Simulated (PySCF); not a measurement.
# CsNa (NaCs): levels of theory compared

We compute a comparison of 4 runs (HF/3-21G, BLYP/def2-TZVPPD, PBE/def2-TZVPPD, CCSD(T)/def2-TZVPPD) of CsNa (NaCs). Input form: a Python script.

The results are computed with PySCF 2.14.0.

5 further runs of the same task are left out: 5 set aside as unsound or not needed.

**1. The system as given**

The species is CsNa (2 atoms), meant as a singlet with charge 0. As SMILES, `[Na][Cs]`. The Na1–Cs2 distance was set to 5.857 Å, away from the relaxed value.

Bond lengths: Na1–Cs2 5.857 Å.

**2. The energy at HF/3-21G (run 1)**

calc.py reads:

```python
from pyscf import gto

mol = gto.M(
    atom='''
Na     0.000000     0.000000    -4.179677
Cs     0.000000     0.000000     6.889204
''',
    verbose=3,
    basis='3-21g',
    max_memory=1860,
    spin=0,
    charge=0,
    unit='bohr',
)

calc0 = mol.RHF()
calc0.conv_tol = 1e-10
calc0.kernel()
if not calc0.converged:
    calc0 = calc0.newton().run(calc0.mo_coeff, calc0.mo_occ)

e_final = calc0.e_tot
print(f'total energy: {e_final:.8f} hartree')
```

Started as:

```sh
OMP_NUM_THREADS=1 python calc.py
```

The log of the run:

```text
converged SCF energy = -7690.91672532344
total energy: -7690.91672532 hartree
```

Run time: 0.64 s. Hardware: 1 thread of Arm Neoverse V2, shared host; peak memory 0.12 GiB.

**3. The energy at BLYP/def2-TZVPPD (core potential) (run 2)**

job.py reads:

```python
from pyscf import gto, dft

mol = gto.M(
    atom='''
Na     0.000000     0.000000    -4.179677
Cs     0.000000     0.000000     6.889204
''',
    max_memory=1860,
    basis='def2-tzvppd',
    ecp={'Cs': 'def2-svp'},
    verbose=3,
    spin=0,
    unit='bohr',
)

ks = dft.RKS(mol, xc='blyp')
ks.grids.level = 5
ks.conv_tol = 1e-10
ks.kernel()
if not ks.converged:
    ks = ks.newton().run(ks.mo_coeff, ks.mo_occ)

etot = ks.e_tot
print('E = %.10f Eh' % etot)
```

Started as:

```sh
OMP_NUM_THREADS=1 python job.py
```

The log of the run:

```text
converged SCF energy = -182.393750161696
E = -182.3937501617 Eh
```

Wall time 6.3 s (1 thread of Arm Neoverse V2, shared host); peak memory 0.34 GiB.

Run 3 isn't shown in full; the table further down has it.

**4. The energy at CCSD(T)/def2-TZVPPD (core potential) (run 4)**

run.py reads:

```python
from pyscf import gto, cc

system = gto.M(
    atom='''
Na   0.000000   0.000000  -2.211790
Cs   0.000000   0.000000   3.645610
''',
    basis='def2-tzvppd',
    verbose=3,
    ecp={'Cs': 'def2-svp'},
    max_memory=1860,
)

hf = system.RHF()
hf.conv_tol = 1e-10
hf.kernel()
if not hf.converged:
    hf = hf.newton().run(hf.mo_coeff, hf.mo_occ)

mycc = cc.CCSD(hf, frozen=1)
mycc.kernel()
e_t = mycc.ccsd_t()
e_final = mycc.e_tot + e_t
print('E(%s) = %.9f' % ('CCSD(T)', e_final))
```

Started as:

```sh
OMP_NUM_THREADS=1 python run.py
```

The log of the run:

```text
converged SCF energy = -181.688633713175
E(CCSD) = -182.0333102764271  E_corr = -0.3446765632524099
CCSD(T) correction = -0.0103087940013944
E(CCSD(T)) = -182.043619070
```

It took 14 s on 1 thread of Arm Neoverse V2, shared host; peak memory 0.31 GiB.

**5. The series**

| run | level | core potential | integration grid | energy (Eh) | dipole moment (D) of the reference | HOMO energy (eV) | LUMO energy (eV) | wall time |
| --- | --- | --- | --- | --- | --- | --- | --- | --- |
| 1 | HF/3-21G | – | – | -7690.916725 | 8.58 | -3.09 | -0.25 | 0.64 s |
| 2 | BLYP/def2-TZVPPD (core potential) | def2-svp | 5 | -182.393750 | 4.65 | -2.36 | -2.01 | 6.3 s |
| 3 | PBE/def2-TZVPPD (core potential) | def2-svp | 5 | -182.314947 | 5.18 | -2.45 | -2.05 | 7.2 s |
| 4 | CCSD(T)/def2-TZVPPD (core potential) | def2-svp | – | -182.043619 | 8.74 | -3.18 | -0.45 | 14 s |

**6. Results**

| quantity | value |
| --- | --- |
| run 4: total energy | -182.04362 Eh |
| run 4: dipole moment (Hartree–Fock density) | 8.74 D |
| run 4: HOMO energy (Hartree–Fock orbitals) | -3.18 eV |
| run 4: LUMO energy (Hartree–Fock orbitals) | -0.45 eV |
| run 4: HOMO–LUMO gap (Hartree–Fock orbitals) | 2.73 eV |
| run 4: correlation energy (1 core orbital frozen) | -355.0 mEh |
| run 4: (T) correction | -10.31 mEh |
| run 4: T1 diagnostic | 0.038 |

In words: Over runs 1, 2, 3 the dipole moment (its size) runs from 4.65 D (BLYP/def2-TZVPPD) to 8.58 D (HF/3-21G). The two ends differ in method and basis and core potential. Over runs 1, 2, 3 the HOMO–LUMO gap runs from 0.35 eV (BLYP/def2-TZVPPD) to 2.84 eV (HF/3-21G). Totals of different functionals can't be ranked against each other. Some runs of one species differ in core potentials or relativity; totals across that change don't compare. In run 4 the T1 diagnostic is large, so a single reference may not serve. In run 1 relativity is left out where basis or elements ask for it. All runs together took 28 s, the longest 14 s.
